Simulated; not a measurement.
A first try at vertical spin-state energies of CH3BCl2, SMILES CB(Cl)Cl, using the program, Python API.

`spin.py`
```python
"""Vertical spin-state energies of CH3BCl2."""

import dft
from ase import Atoms

BASIS_SET = "def-2TZVP"
LEVEL = "mp2"

atoms = Atoms(["C", "B", "Cl", "Cl", "H", "H", "H"], positions=[
    [0.188, 0.7144, 0.0997],
    [-0.1634, -0.7916, -0.0946],
    [-1.0737, -1.7268, 1.2122],
    [0.4496, -1.6435, -1.6344],
    [-0.3498, 1.3213, -0.7455],
    [-0.2512, 1.1254, 1.0643],
    [1.2618, 0.9329, 0.0525],
])
system = dft.Crystal.molecule_from_ase(atoms)

setup = system.calculation().basis(gaussian=BASIS_SET).correlation(LEVEL)
found = {}
for unpaired in [0, 2]:
    r = setup.spin("collinear", total=unpaired).run().report
    s = unpaired / 2
    found[unpaired] = r["free_energy_ev"]
    print(f"2S+1 = {unpaired + 1}: E = {found[unpaired]:.5f} eV, <S^2> = {abs(r['mean_field']['state']['spin_squared']):.3f} (pure state {s * (s + 1):.2f})")
lowest = min(found, key=found.get)
for unpaired, e in found.items():
    print(f"multiplicity {unpaired + 1}: {(e - found[lowest]):.3f} eV above the lowest")
```

```console
$ python spin.py
Traceback (most recent call last):
  File "spin.py", line 23, in <module>
    r = setup.spin("collinear", total=unpaired).run().report
        ~~~~~~~~~~~~~~~~~~~~~~~~~~~~~~~~~~~~~~~~~~~^^
  ...
dft.GaussianBasisError: pseudopotentials/gaussian/def-2tzvp.bse can't be read: No such file or directory (os error 2)
$ echo $?
1
```
(Library frames cut from the traceback.)

Why does it end like this?

The fault: the library has no basis set of that name. The correction:

```diff
--- before
+++ after
@@ -5,3 +5,3 @@
 
-BASIS_SET = "def-2TZVP"
+BASIS_SET = "def2-TZVP"
 LEVEL = "mp2"
```

The mended script runs so:

`python spin.py` gives:
```text
2S+1 = 1: E = -26777.76629 eV, <S^2> = 0.000 (pure state 0.00)
2S+1 = 3: E = -26771.32233 eV, <S^2> = 2.025 (pure state 2.00)
multiplicity 1: 0.000 eV above the lowest
multiplicity 3: 6.444 eV above the lowest
```

Reading the output:
- Total energies depend on the basis set; only differences at equal settings carry meaning.
- The geometry is a force-field or estimated start, not a minimum of this method, and the basis set is short of its limit. All parts are taken at fixed geometry, without zero-point energy.
- S² is that of the Hartree-Fock reference.
- Finished in 77 s on 1 thread of Intel(R) Xeon(R) Platinum 8259CL CPU @ 2.50GHz (Skylake/Cascade Lake), with other jobs on the host, peak memory 0.45 GiB.
